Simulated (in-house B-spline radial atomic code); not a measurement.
# Rf⁴⁺: excited configurations

Wanted: excitation energies of Rf⁴⁺ as differences of total energies (ΔSCF).

The numbers are computed with in-house B-spline radial atomic code version 1 (scalar-relativistic (spin-free one-electron X2C) BLYP, spin-polarised, spherical fractional occupations, Fermi nucleus, basis-set limit), except any that are marked as measured or tabulated.

### Step 1. Starting point

- element: rutherfordium (Z = 104)
- charge: +4
- electrons: 100
- configuration: [Rn] 5f14
- Hamiltonian: scalar-relativistic (X2C)
- nucleus: Fermi, rms radius 5.953 fm

The outer shells:

[Rn] 5f14
```
[Rn] core
5f [↑↓][↑↓][↑↓][↑↓][↑↓][↑↓][↑↓]
```

Where spins are not typed, each open shell is filled with up spins first.

Settings of the run:

```ini
Z = 104
electrons = 100.0
configuration = [Rn] 5f14
hamiltonian = x2c
method = b88,lyp
spin_polarised = True
nucleus = fermi
rms_radius = 5.953235317554127
mass_number = 267
atomic_mass = 267.121787
speed_of_light = 137.035999084
```

This reference run was done before. Its total energy is -38528.390868 hartree, and its levels are (the highest eight at most):

```
orbital  occupation  energy (eV)  <r> (bohr)
5d down           5      -207.05      0.6891
  5d up           5      -207.05      0.6891
6s down           1      -114.97       1.140
  6s up           1      -114.97       1.140
6p down           3      -71.829       1.419
  6p up           3      -71.829       1.419
5f down           7      -55.690      0.9331
  5f up           7      -55.690      0.9331
```

### Step 2. Configuration [Xe] 4f14 5d10 5f14 6s2 6p5 7f1

Settings: those of step 1 with these lines changed.

```diff
@@ -2,3 +2,3 @@
 electrons = 100.0
-configuration = [Rn] 5f14
+configuration = [Xe] 4f14 5d10 5f14 6s2 6p5 7f1
 hamiltonian = x2c
```

Results of the run (chosen fields of its result record, rounded):

```text
{
  "status": "converged",
  "iterations": 10,
  "energy [hartree]": {"total": -38526.0101324, "kinetic": 51188.9962008, "nuclear": -103064.74444, "coulomb": 13967.814894, "xc": -618.076787298},
  "orbitals [hartree, bohr; first row names the columns]": [
    ["name", "occ", "eps", "<r>"],
    ["1s up", 1.0, -5764.0365, 0.01022],
    ["1s down", 1.0, -5764.034, 0.01022],
    ["2s up", 1.0, -1133.2977, 0.045941],
    ["2s down", 1.0, -1133.2965, 0.045941],
    ["2p up", 3.0, -905.08954, 0.044684],
    ["2p down", 3.0, -905.08765, 0.044684],
    ["3s up", 1.0, -298.36609, 0.12133],
    ["3s down", 1.0, -298.3648, 0.12133],
    ["3p up", 3.0, -236.46362, 0.12786],
    ["3p down", 3.0, -236.46222, 0.12786],
    ["3d up", 5.0, -187.98008, 0.11857],
    ["3d down", 5.0, -187.97874, 0.11857],
    ["4s up", 1.0, -82.62775, 0.26128],
    ["4s down", 1.0, -82.625699, 0.26128],
    ["4p up", 3.0, -62.390362, 0.2855],
    ["4p down", 3.0, -62.388236, 0.2855],
    ["4d up", 5.0, -44.173605, 0.29697],
    ["4d down", 5.0, -44.171331, 0.29697],
    ["5s up", 1.0, -20.94686, 0.52598],
    ["5s down", 1.0, -20.942462, 0.526],
    ["5p up", 3.0, -14.324488, 0.59652],
    ["5p down", 3.0, -14.320517, 0.59646],
    ["4f up", 7.0, -26.963656, 0.28541],
    ["4f down", 7.0, -26.961465, 0.2854],
    ["5d up", 5.0, -8.0194537, 0.68916],
    ["5d down", 5.0, -8.0139317, 0.68874],
    ["5f up", 7.0, -2.4506583, 0.92322],
    ["5f down", 7.0, -2.4364694, 0.92004],
    ["6s up", 1.0, -4.6262108, 1.1335],
    ["6s down", 1.0, -4.6005653, 1.1319],
    ["6p up", 3.0, -3.0112931, 1.3934],
    ["6p down", 2.0, -2.9801729, 1.3936],
    ["7f up", 1.0, -0.46959451, 6.1362]
  ],
  "sum_r [bohr^k]": {"-1": 1062.032, "1": 51.56934, "2": 81.87287},
  "energy_minus_base [hartree]": 2.38073519
}
```

It took 0.21 s on 1 thread, shared host.

energy_minus_base is the energy less that of the reference run.

### Step 3. [Rn] 5f13 7d1

Settings: those of step 2 with these lines changed.

```diff
@@ -2,3 +2,3 @@
 electrons = 100.0
-configuration = [Xe] 4f14 5d10 5f14 6s2 6p5 7f1
+configuration = [Rn] 5f13 7d1
 hamiltonian = x2c
```

From the record:

```text
{
  "status": "converged",
  "iterations": 10,
  "energy [hartree]": {"total": -38526.8303771, "kinetic": 51191.2722857, "nuclear": -103061.381879, "coulomb": 13961.1315196, "xc": -617.852303161},
  "orbitals [hartree, bohr; first row names the columns]": [
    ["name", "occ", "eps", "<r>"],
    ["1s up", 1.0, -5764.0739, 0.01022],
    ["1s down", 1.0, -5764.0739, 0.01022],
    ["2s up", 1.0, -1133.3639, 0.045941],
    ["2s down", 1.0, -1133.3634, 0.045941],
    ["2p up", 3.0, -905.15443, 0.044684],
    ["2p down", 3.0, -905.15389, 0.044684],
    ["3s up", 1.0, -298.46178, 0.12133],
    ["3s down", 1.0, -298.45476, 0.12133],
    ["3p up", 3.0, -236.55963, 0.12786],
    ["3p down", 3.0, -236.5521, 0.12786],
    ["3d up", 5.0, -188.0752, 0.11858],
    ["3d down", 5.0, -188.06899, 0.11857],
    ["4s up", 1.0, -82.718981, 0.26127],
    ["4s down", 1.0, -82.714362, 0.26128],
    ["4p up", 3.0, -62.4802, 0.28549],
    ["4p down", 3.0, -62.476358, 0.28549],
    ["4d up", 5.0, -44.2636, 0.29697],
    ["4d down", 5.0, -44.259285, 0.29696],
    ["5s up", 1.0, -21.037277, 0.52582],
    ["5s down", 1.0, -21.017353, 0.52567],
    ["5p up", 3.0, -14.409632, 0.59594],
    ["5p down", 3.0, -14.385295, 0.59577],
    ["4f up", 7.0, -27.057678, 0.28539],
    ["4f down", 7.0, -27.0509, 0.28537],
    ["5d up", 5.0, -8.0917896, 0.68717],
    ["5d down", 5.0, -8.0648793, 0.68706],
    ["6s up", 1.0, -4.6199045, 1.1259],
    ["6s down", 1.0, -4.5980879, 1.1272],
    ["6p up", 3.0, -2.9762143, 1.3813],
    ["6p down", 3.0, -2.9606567, 1.386],
    ["5f up", 7.0, -2.4863099, 0.90815],
    ["5f down", 6.0, -2.4604942, 0.91011],
    ["7d up", 1.0, -0.74580902, 4.1378]
  ],
  "sum_r [bohr^k]": {"-1": 1062.0, "1": 49.78475, "2": 59.1161},
  "energy_minus_base [hartree]": 1.56049055
}
```

Wall time 0.21 s (1 thread, shared host).

### Step 4. Run with [Xe] 4f13 5d10 5f14 6s2 6p6 7d1

Settings: those of step 3 with these lines changed.

```diff
@@ -2,3 +2,3 @@
 electrons = 100.0
-configuration = [Rn] 5f13 7d1
+configuration = [Xe] 4f13 5d10 5f14 6s2 6p6 7d1
 hamiltonian = x2c
```

From the record:

```text
{
  "status": "converged",
  "iterations": 10,
  "energy [hartree]": {"total": -38501.8505745, "kinetic": 51170.2965967, "nuclear": -102950.391496, "coulomb": 13894.5412861, "xc": -616.296960925},
  "orbitals [hartree, bohr; first row names the columns]": [
    ["name", "occ", "eps", "<r>"],
    ["1s up", 1.0, -5765.1638, 0.01022],
    ["1s down", 1.0, -5765.1637, 0.01022],
    ["2s up", 1.0, -1134.5231, 0.045943],
    ["2s down", 1.0, -1134.5208, 0.045943],
    ["2p up", 3.0, -906.31114, 0.044687],
    ["2p down", 3.0, -906.30876, 0.044686],
    ["3s up", 1.0, -299.71538, 0.12133],
    ["3s down", 1.0, -299.66545, 0.12132],
    ["3p up", 3.0, -237.8098, 0.12785],
    ["3p down", 3.0, -237.75458, 0.12784],
    ["3d up", 5.0, -189.32276, 0.11857],
    ["3d down", 5.0, -189.27818, 0.11855],
    ["4s up", 1.0, -83.707213, 0.26071],
    ["4s down", 1.0, -83.62967, 0.26074],
    ["4p up", 3.0, -63.389298, 0.28459],
    ["4p down", 3.0, -63.31827, 0.28464],
    ["4d up", 5.0, -45.137801, 0.29555],
    ["4d down", 5.0, -45.069257, 0.29564],
    ["5s up", 1.0, -21.347079, 0.52228],
    ["5s down", 1.0, -21.323873, 0.52255],
    ["5p up", 3.0, -14.63098, 0.59117],
    ["5p down", 3.0, -14.615012, 0.59148],
    ["4f up", 7.0, -27.996246, 0.28311],
    ["4f down", 6.0, -27.917979, 0.28327],
    ["5d up", 5.0, -8.2410696, 0.6797],
    ["5d down", 5.0, -8.2295278, 0.68012],
    ["5f up", 7.0, -2.5571084, 0.88835],
    ["5f down", 7.0, -2.5491029, 0.88975],
    ["6s up", 1.0, -4.6398876, 1.12],
    ["6s down", 1.0, -4.633499, 1.1205],
    ["6p up", 3.0, -2.9851919, 1.3748],
    ["6p down", 3.0, -2.980834, 1.3775],
    ["7d up", 1.0, -0.74751757, 4.126]
  ],
  "sum_r [bohr^k]": {"-1": 1060.939, "1": 49.90416, "2": 58.93372},
  "energy_minus_base [hartree]": 26.5402931
}
```

Run time: 0.21 s. Hardware: 1 thread, shared host.

### Step 5. Configuration [Xe] 4f13 5d10 5f14 6s2 6p6 7s1

Settings: those of step 4 with these lines changed.

```diff
@@ -2,3 +2,3 @@
 electrons = 100.0
-configuration = [Xe] 4f13 5d10 5f14 6s2 6p6 7d1
+configuration = [Xe] 4f13 5d10 5f14 6s2 6p6 7s1
 hamiltonian = x2c
```

From the record:

```text
{
  "status": "converged",
  "iterations": 10,
  "energy [hartree]": {"total": -38502.6080708, "kinetic": 51171.8119426, "nuclear": -102966.177438, "coulomb": 13908.1887378, "xc": -616.431312865},
  "orbitals [hartree, bohr; first row names the columns]": [
    ["name", "occ", "eps", "<r>"],
    ["1s up", 1.0, -5765.0205, 0.01022],
    ["1s down", 1.0, -5765.0192, 0.01022],
    ["2s up", 1.0, -1134.3842, 0.045943],
    ["2s down", 1.0, -1134.3816, 0.045943],
    ["2p up", 3.0, -906.17232, 0.044687],
    ["2p down", 3.0, -906.1698, 0.044686],
    ["3s up", 1.0, -299.57783, 0.12133],
    ["3s down", 1.0, -299.52765, 0.12132],
    ["3p up", 3.0, -237.67227, 0.12785],
    ["3p down", 3.0, -237.61685, 0.12784],
    ["3d up", 5.0, -189.18533, 0.11857],
    ["3d down", 5.0, -189.14062, 0.11855],
    ["4s up", 1.0, -83.569715, 0.26071],
    ["4s down", 1.0, -83.491858, 0.26074],
    ["4p up", 3.0, -63.251877, 0.28459],
    ["4p down", 3.0, -63.180459, 0.28464],
    ["4d up", 5.0, -45.000466, 0.29555],
    ["4d down", 5.0, -44.931513, 0.29564],
    ["5s up", 1.0, -21.209991, 0.52228],
    ["5s down", 1.0, -21.186575, 0.52255],
    ["5p up", 3.0, -14.494016, 0.5912],
    ["5p down", 3.0, -14.477709, 0.59148],
    ["4f up", 7.0, -27.858961, 0.28312],
    ["4f down", 6.0, -27.780328, 0.28327],
    ["5d up", 5.0, -8.1046041, 0.67976],
    ["5d down", 5.0, -8.0923065, 0.68015],
    ["5f up", 7.0, -2.422576, 0.8905],
    ["5f down", 7.0, -2.4131015, 0.89074],
    ["6s up", 1.0, -4.50655, 1.1214],
    ["6s down", 1.0, -4.4989698, 1.1212],
    ["6p up", 3.0, -2.8591801, 1.3836],
    ["6p down", 3.0, -2.8495813, 1.3803],
    ["7s up", 1.0, -1.4306065, 2.5165]
  ],
  "sum_r [bohr^k]": {"-1": 1061.094, "1": 48.35411, "2": 47.2614},
  "energy_minus_base [hartree]": 25.7827968
}
```

Run time: 0.21 s. Hardware: 1 thread, shared host.

### Step 6. [Xe] 4f14 5d9 5f14 6s2 6p6 7s1

Settings: those of step 5 with these lines changed.

```diff
@@ -2,3 +2,3 @@
 electrons = 100.0
-configuration = [Xe] 4f13 5d10 5f14 6s2 6p6 7s1
+configuration = [Xe] 4f14 5d9 5f14 6s2 6p6 7s1
 hamiltonian = x2c
```

From the record:

```text
{
  "status": "converged",
  "iterations": 10,
  "energy [hartree]": {"total": -38521.9730233, "kinetic": 51186.8113127, "nuclear": -103054.946325, "coulomb": 13963.8844352, "xc": -617.722445965},
  "orbitals [hartree, bohr; first row names the columns]": [
    ["name", "occ", "eps", "<r>"],
    ["1s up", 1.0, -5764.1485, 0.01022],
    ["1s down", 1.0, -5764.147, 0.01022],
    ["2s up", 1.0, -1133.435, 0.04594],
    ["2s down", 1.0, -1133.4234, 0.04594],
    ["2p up", 3.0, -905.22633, 0.044684],
    ["2p down", 3.0, -905.21607, 0.044683],
    ["3s up", 1.0, -298.46646, 0.12132],
    ["3s down", 1.0, -298.46075, 0.12132],
    ["3p up", 3.0, -236.56285, 0.12786],
    ["3p down", 3.0, -236.55685, 0.12786],
    ["3d up", 5.0, -188.08582, 0.11856],
    ["3d down", 5.0, -188.07662, 0.11856],
    ["4s up", 1.0, -82.714354, 0.26126],
    ["4s down", 1.0, -82.703475, 0.26127],
    ["4p up", 3.0, -62.474227, 0.28547],
    ["4p down", 3.0, -62.464488, 0.28546],
    ["4d up", 5.0, -44.257584, 0.29692],
    ["4d down", 5.0, -44.246365, 0.2969],
    ["5s up", 1.0, -21.004662, 0.52539],
    ["5s down", 1.0, -20.968184, 0.52525],
    ["5p up", 3.0, -14.36456, 0.59509],
    ["5p down", 3.0, -14.32415, 0.5951],
    ["4f up", 7.0, -27.046047, 0.28534],
    ["4f down", 7.0, -27.034567, 0.2853],
    ["5d up", 5.0, -8.0305181, 0.68526],
    ["5d down", 4.0, -7.9915595, 0.68573],
    ["5f up", 7.0, -2.3977757, 0.90215],
    ["5f down", 7.0, -2.3684558, 0.90481],
    ["6s up", 1.0, -4.5049624, 1.1241],
    ["6s down", 1.0, -4.4904787, 1.1248],
    ["6p up", 3.0, -2.8584435, 1.3863],
    ["6p down", 3.0, -2.8457989, 1.3842],
    ["7s up", 1.0, -1.4293769, 2.5195]
  ],
  "sum_r [bohr^k]": {"-1": 1061.943, "1": 48.29372, "2": 47.44599},
  "energy_minus_base [hartree]": 6.41784436
}
```

Run time: 0.21 s. Hardware: 1 thread, shared host.

### Step 7. Energies above the reference

| net move | configuration | 2|M_S|+1 | energy above the reference (eV) | largest <r> (bohr) |
| --- | --- | --- | --- | --- |
| 5f → 7d | [Rn] 5f13 7d1 | 3 | 42.463 | 4.14 |
| 6p → 7f | [Xe] 4f14 5d10 5f14 6s2 6p5 7f1 | 3 | 64.783 | 6.14 |
| 5d → 7s | [Xe] 4f14 5d9 5f14 6s2 6p6 7s1 | 3 | 174.64 | 2.52 |
| 4f → 7s | [Xe] 4f13 5d10 5f14 6s2 6p6 7s1 | 3 | 701.59 | 2.52 |
| 4f → 7d | [Xe] 4f13 5d10 5f14 6s2 6p6 7d1 | 3 | 722.20 | 4.13 |

What this shows: At the bottom stands 5f → 7d (42.463 eV), at the top 4f → 7d (722.20 eV). 3 of them lie more than 60 % above minus the reference's highest level (55.690 eV), in the range where a state can decay by emitting an electron. The reference has 2|M_S|+1 = 1; 5 of the configurations differ from it in spin. These are spherical averages at the typed spins, not spectroscopic levels.
